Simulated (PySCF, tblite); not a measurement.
**C₅H₆BrGaS: geometry, infrared bands and NMR shifts**

What infrared bands and NMR shifts should C₅H₆BrGaS (`Cc1ccs[c]1[GaH][Br]`) show?

The runs use tblite 0.8.0 and PySCF 2.14.0, with density-fitted response routines of our own; the level of theory stands in each step. All values are computed, except where a source is named. Atoms count from 0, in the outputs and in this text.

## (1) The starting structure

14 atoms, charge 0, multiplicity 1; geometry from: force field or distance geometry start.

Bonds of the start (Å): C0–C1 1.52, C1–C2 1.33, C2–C3 1.36, C3–S4 1.84, S4–C5 1.78, C5–Ga6 2.17, Ga6–Br7 2.55, C5–C1 1.37, C0–H8 1.10, C0–H9 1.11, C0–H10 1.09, C2–H11 1.12, C3–H12 1.07, Ga6–H13 1.56.

## (2) Relaxing the molecule with GFN2-xTB

What the job is given:

```
{"job": {"kind": "relax", "xc": "GFN2-xTB", "basis": "xTB"}, "charge": 0, "multiplicity": 1}
C      0.352500     1.513500    -0.202700
C     -0.422100     0.219200    -0.023300
C     -1.745000     0.173700     0.142200
C     -2.331600    -1.039100     0.290600
S     -0.964800    -2.270900     0.249100
C      0.242500    -0.979400     0.003300
Ga     2.399900    -1.135800    -0.194300
Br     4.156400    -0.442800     1.521500
H      1.286500     1.306300    -0.750400
H      0.600800     1.886900     0.810100
H     -0.324400     2.214100    -0.698800
H     -2.383900     1.093700     0.139000
H     -3.339700    -1.372100     0.447200
H      2.472300    -1.167700    -1.755800
```

Launch:

```sh
$ OMP_NUM_THREADS=1 python probes_run.py task.json out
```

The driver reads the jobs from task.json and runs them one after another.

The log of the run:

```text
step      E/eV     max force
  0    -606.26171    4.960
  1    -606.63524    1.807
  2    -606.77661    1.598
  3    -606.97441    1.415
  4    -607.06330    1.203
  5    -607.19046    1.432
  6    -607.23927    1.078
  7    -607.30187    0.667
  8    -607.32056    0.430
  9    -607.33164    0.286
 10    -607.33871    0.304
 11    -607.34822    0.315
 12    -607.35756    0.281
 13    -607.36609    0.245
 14    -607.37221    0.156
 15    -607.37634    0.201
 16    -607.37919    0.169
 17    -607.38142    0.143
 18    -607.38326    0.110
 19    -607.38508    0.128
 20    -607.38734    0.161
 21    -607.39037    0.168
 22    -607.39411    0.209
 23    -607.39778    0.183
 24    -607.40094    0.184
 25    -607.40428    0.171
 26    -607.40831    0.191
 27    -607.41245    0.221
 28    -607.41586    0.172
 29    -607.41855    0.106
 30    -607.42092    0.124
 31    -607.42305    0.144
 32    -607.42493    0.143
 33    -607.42681    0.106
 34    -607.42912    0.133
 35    -607.43217    0.184
 36    -607.43578    0.187
 37    -607.43879    0.144
 38    -607.44063    0.110
 39    -607.44199    0.087
 40    -607.44323    0.092
 41    -607.44436    0.081
 42    -607.44527    0.066
 43    -607.44599    0.065
 44    -607.44673    0.075
 45    -607.44765    0.079
 46    -607.44873    0.061
 47    -607.44944    0.050
 48    -607.44972    0.038
 49    -607.44992    0.031
 50    -607.45015    0.038
 51    -607.45044    0.057
 52    -607.45080    0.072
 53    -607.45125    0.067
 54    -607.45181    0.063
 55    -607.45246    0.071
 56    -607.45306    0.064
 57    -607.45351    0.052
 58    -607.45386    0.045
 59    -607.45427    0.046
 60    -607.45472    0.047
 61    -607.45509    0.037
 62    -607.45532    0.040
 63    -607.45555    0.046
 64    -607.45599    0.057
 65    -607.45687    0.083
 66    -607.45832    0.120
 67    -607.46005    0.139
 68    -607.46169    0.129
 69    -607.46309    0.106
 70    -607.46406    0.112
 71    -607.46498    0.072
 72    -607.46569    0.057
 73    -607.46624    0.051
 74    -607.46674    0.054
 75    -607.46717    0.037
 76    -607.46736    0.032
 77    -607.46745    0.029
 78    -607.46759    0.026
 79    -607.46774    0.030
 80    -607.46787    0.028
 81    -607.46800    0.030
 82    -607.46819    0.035
 83    -607.46855    0.055
 84    -607.46920    0.065
 85    -607.47008    0.068
 86    -607.47093    0.080
 87    -607.47158    0.083
 88    -607.47232    0.106
 89    -607.47352    0.125
 90    -607.47600    0.126
 91    -607.47737    0.128
 92    -607.47882    0.117
 93    -607.48032    0.125
 94    -607.48080    0.149
 95    -607.48253    0.089
 96    -607.48395    0.133
 97    -607.48518    0.098
 98    -607.48713    0.112
 99    -607.48938    0.085
100    -607.49001    0.170
101    -607.49196    0.048
102    -607.49258    0.045
103    -607.49301    0.133
104    -607.49359    0.076
105    -607.49421    0.049
106    -607.49541    0.044
107    -607.49583    0.060
108    -607.49607    0.037
109    -607.49628    0.038
110    -607.49667    0.038
111    -607.49701    0.038
112    -607.49724    0.041
113    -607.49741    0.042
114    -607.49761    0.038
115    -607.49791    0.043
116    -607.49818    0.035
117    -607.49847    0.035
118    -607.49869    0.035
119    -607.49879    0.041
120    -607.49905    0.039
121    -607.49929    0.039
122    -607.49974    0.042
123    -607.49992    0.037
124    -607.50009    0.031
125    -607.50026    0.032
126    -607.50034    0.029
127    -607.50043    0.024
128    -607.50050    0.018
129    -607.50054    0.022
130    -607.50057    0.012
131    -607.50058    0.006
```

Relaxation path: (not every step is listed)

```tsv
step	energy from step 0 (eV)	largest force (eV/Å)
0	0.0000	4.9602
1	-0.3735	1.8069
2	-0.5149	1.5981
3	-0.7127	1.4146
4	-0.8016	1.2030
5	-0.9288	1.4322
6	-0.9776	1.0785
7	-1.0402	0.6665
8	-1.0589	0.4297
19	-1.1234	0.1276
30	-1.1592	0.1239
41	-1.1826	0.0813
52	-1.1891	0.0719
63	-1.1938	0.0457
74	-1.2050	0.0537
85	-1.2084	0.0683
96	-1.2222	0.1330
107	-1.2341	0.0597
118	-1.2370	0.0352
126	-1.2386	0.0291
127	-1.2387	0.0239
128	-1.2388	0.0176
129	-1.2388	0.0219
130	-1.2389	0.0117
131	-1.2389	0.0064
```

Distances of close pairs at the start and the end, largest changes first:

```tsv
bond	before (Å)	after (Å)	change (Å)
Ga6–Br7	2.551	2.282	-0.269
C5–Ga6	2.172	1.982	-0.190
C3–S4	1.840	1.715	-0.126
C1–C2	1.334	1.418	+0.084
C2–H11	1.120	1.076	-0.044
S4–C5	1.785	1.745	-0.040
C0–C1	1.519	1.494	-0.025
C0–H9	1.108	1.090	-0.018
```

The end geometry stands in the next job.

## (3) Harmonic vibrations with GFN2-xTB

What the job is given:

```
{"job": {"kind": "ir", "xc": "GFN2-xTB", "basis": "xTB"}, "charge": 0, "multiplicity": 1}
C      0.261684     1.744837     0.136634
C     -0.378815     0.396592     0.067153
C     -1.777009     0.183541     0.164348
C     -2.125516    -1.124466     0.074238
S     -0.763903    -2.146074    -0.131779
C      0.314956    -0.774578    -0.097236
Ga     2.216902    -1.290691    -0.305369
Br     4.010780     0.119775    -0.344735
H      1.344510     1.666009     0.020872
H      0.045178     2.215812     1.095396
H     -0.131013     2.388745    -0.649971
H     -2.486018     0.982261     0.295400
H     -3.105290    -1.557784     0.115993
H      2.572878    -2.804451    -0.463110
```

The log of the run:

```text
mode    cm-1     km/mol
  1      16.5      2.17
  2      63.4      5.88
  3      94.4      2.94
  4     101.7      0.01
  5     111.9      5.54
  6     213.7      6.96
  7     226.5      0.33
  8     304.3     19.05
  9     314.7     76.73
 10     370.2     56.00
 11     409.1      7.28
 12     545.6      8.72
 13     553.0      8.82
 14     553.3    314.51
 15     661.8      0.83
 16     754.3     11.71
 17     831.5     21.35
 18     835.6      3.16
 19     870.7     15.82
 20     961.7      3.79
 21    1016.3      4.50
 22    1026.9      4.91
 23    1088.4      0.11
 24    1186.1      7.75
 25    1370.1      8.61
 26    1398.7      9.67
 27    1429.4      3.93
 28    1450.9      1.65
 29    1472.4     10.95
 30    1548.5     28.96
 31    1630.3    343.29
 32    2988.5     10.17
 33    3002.3     11.14
 34    3014.0     13.90
 35    3121.3     17.97
 36    3160.0      7.10
```

Which atoms move in the most intense modes:

```tsv
cm⁻¹	km/mol	atoms
304	19.1	Ga6 47 %, Br7 33 %
315	76.7	H13 80 %
370	56.0	Ga6 18 %, C2 16 %, C1 15 %
553	314.5	H13 91 %
832	21.4	C3 57 %, S4 22 %
1548	29.0	C1 32 %, C2 26 %, C5 17 %, C3 16 %
1630	343.3	H13 98 %
3121	18.0	H11 90 %
```

## (4) Nuclear shieldings: PBE0/pcSseg-1

Same as in step 3 but for these lines:

```diff
@@ -1,2 +1,2 @@
-{"job": {"kind": "ir", "xc": "GFN2-xTB", "basis": "xTB"}, "charge": 0, "multiplicity": 1}
+{"job": {"kind": "nmr", "xc": "PBE0", "basis": "pcSseg-1"}, "charge": 0, "multiplicity": 1}
 C      0.261684     1.744837     0.136634
```

Method: GIAO PBE0/pcSseg-1 NMR shielding, non-relativistic, gas phase.

The log of the run:

```text
coarse grid: 61800 points
cycle   1  E = -5089.8405252361  dE = -5.372e-01  |g| = 1.227e+00  |ddm| = 4.044e+00
cycle   2  E = -5089.7366844885  dE =  1.038e-01  |g| = 1.317e+00  |ddm| = 1.569e+00
cycle   3  E = -5089.9398238354  dE = -2.031e-01  |g| = 2.802e-01  |ddm| = 1.202e+00
cycle   4  E = -5089.9532501029  dE = -1.343e-02  |g| = 1.120e-01  |ddm| = 4.027e-01
cycle   5  E = -5089.9562307284  dE = -2.981e-03  |g| = 2.751e-02  |ddm| = 1.461e-01
cycle   6  E = -5089.9563859619  dE = -1.552e-04  |g| = 6.043e-03  |ddm| = 2.966e-02
cycle   7  E = -5089.9563934347  dE = -7.473e-06  |g| = 1.950e-03  |ddm| = 7.240e-03
final grid: 126384 points
cycle   8  E = -5089.9563767789  dE =  1.264e-06  |g| = 2.991e-03  |ddm| = 4.872e-03
cycle   9  E = -5089.9563729497  dE =  3.829e-06  |g| = 4.884e-03  |ddm| = 7.433e-03
cycle  10  E = -5089.9563789763  dE = -6.027e-06  |g| = 4.008e-04  |ddm| = 4.760e-03
cycle  11  E = -5089.9563790205  dE = -4.419e-08  |g| = 5.337e-05  |ddm| = 4.528e-04
cycle  12  E = -5089.9563790211  dE = -5.821e-10  |g| = 1.286e-05  |ddm| = 5.896e-05
converged SCF energy = -5089.9563790211

GIAO shielding tensors (ppm)
atom      isotropic    diamagn.    paramagn.     s11        s22        s33       span
  0 C      167.059     245.426     -78.366    155.356    158.720    187.102     31.746
  1 C       32.784     257.261    -224.477    -44.231      4.941    137.642    181.873
  2 C       52.460     250.372    -197.912    -28.210     44.266    141.324    169.534
  3 C       42.151     262.185    -220.034    -48.659     31.742    143.369    192.028
  4 S      236.760    1057.669    -820.909     87.312    253.968    369.000    281.687
  5 C       38.687     260.377    -221.689    -36.443     23.547    128.959    165.402
  6 Ga    1269.900    2636.051   -1366.151   1253.853   1255.392   1300.456     46.604
  7 Br    2503.870    3126.005    -622.135   2002.405   2689.091   2820.113    817.708
  8 H       28.276      30.312      -2.036     19.801     28.991     36.036     16.235
  9 H       29.062      28.552       0.509     24.248     27.328     35.609     11.360
 10 H       29.061      28.571       0.490     24.152     27.409     35.622     11.470
 11 H       24.384      31.900      -7.516     20.893     25.334     26.924      6.031
 12 H       24.058      30.755      -6.697     21.209     23.421     27.544      6.335
 13 H       25.112      26.209      -1.096     17.310     21.399     36.627     19.317
```

It took 26 s on 1 thread of AMD EPYC 9B45, shared host; peak memory 1 GiB.

Shifts follow as δ = σ(reference) − σ, with reference shieldings (ppm) from runs at the same level and on the same kind of geometry: 1H TMS 31.72, 13C TMS 186.9, 33S CS2 504, 79Br HBr 2622. The references are single molecules in the gas phase. Atoms listed in one row are averaged.

```tsv
atoms	environment	σ (ppm)	δ (ppm)
C1	substituted aromatic carbon	32.8	154.1
C5	substituted aromatic carbon next to the ring sulfur	38.7	148.2
C3	aromatic CH next to the ring sulfur	42.2	144.8
C2	aromatic CH	52.5	134.5
C0	methyl carbon on an aromatic ring	167.1	19.9
H12	hydrogen on an aromatic CH next to the ring sulfur	24.06	7.66
H11	hydrogen on an aromatic CH	24.38	7.33
H13	hydrogen on a Ga bonded to C, Br	25.11	6.60
H8, H9, H10	hydrogen on a methyl carbon on an aromatic ring	28.80	2.92
S4	aromatic ring sulfur	237	267
Ga6	Ga bonded to C, Br, H	1270	–
Br7	bromine bonded to Ga	2504	118
```

Charges from the same density, by scheme (e):

```tsv
atoms	Mulliken	IAO	Hirshfeld	ESP fit
C0	-0.13	-0.42	-0.12	-0.50
C1	-0.24	0.02	-0.01	0.28
C2	0.00	-0.19	-0.07	-0.34
C3	-0.25	-0.30	-0.07	-0.23
S4	0.27	0.35	0.09	0.02
C5	-0.66	-0.45	-0.17	-0.25
Ga6	0.88	0.56	0.40	0.54
Br7	-0.41	-0.25	-0.18	-0.23
```

Mayer bond orders: C0–C1 1.09, C1–C2 1.28, C2–C3 1.56, C3–S4 1.20, S4–C5 1.14, C5–Ga6 0.76, Ga6–Br7 0.90, C5–C1 1.50.

Ring of atoms C1, C2, C3, S4, C5: NICS(0) -12.1, NICS(1) -11.6, NICS(1)zz -26.5 ppm (means of both faces).

## (5) Outcome

```
                                                              quantity                                 value
                             strongest single infrared mode (GFN2-xTB)                 1630 cm⁻¹, 343 km/mol
                                          zero-point energy (GFN2-xTB)                         55.3 kcal/mol
                                13C shifts against TMS (PBE0/pcSseg-1)  154.1, 148.2, 144.8, 134.5, 19.9 ppm
1H shifts against TMS (PBE0/pcSseg-1, means over atoms taken as alike)            7.66, 7.33, 6.60, 2.92 ppm
                                33S shifts against CS2 (PBE0/pcSseg-1)                               267 ppm
                               79Br shifts against HBr (PBE0/pcSseg-1)                               118 ppm
                                      shieldings of Ga (PBE0/pcSseg-1)                        Ga6 1269.9 ppm
```

**Reading.** The optimisation took 131 steps and gained 1.239 eV; among the close pairs (by a distance rule), Ga6–Br7 changed most, from 2.551 to 2.282 Å. All 36 modes are real, so the xTB geometry is a minimum. The strongest single mode, at 1630 cm⁻¹, moves mainly H13. GFN2-xTB is a fitted tight-binding method: band positions and strengths are rough. Its intensities can rank the bands wrongly. At PBE0/pcSseg-1: The widest tensor belongs to Br7: span 818 ppm, with a paramagnetic part of -622 ppm. NICS(1)zz of -26 ppm above the planar ring from C1 marks a diatropic (aromatic) ring current. Spin-orbit coupling is left out, which matters for shieldings and couplings at and beside the heavy atoms.
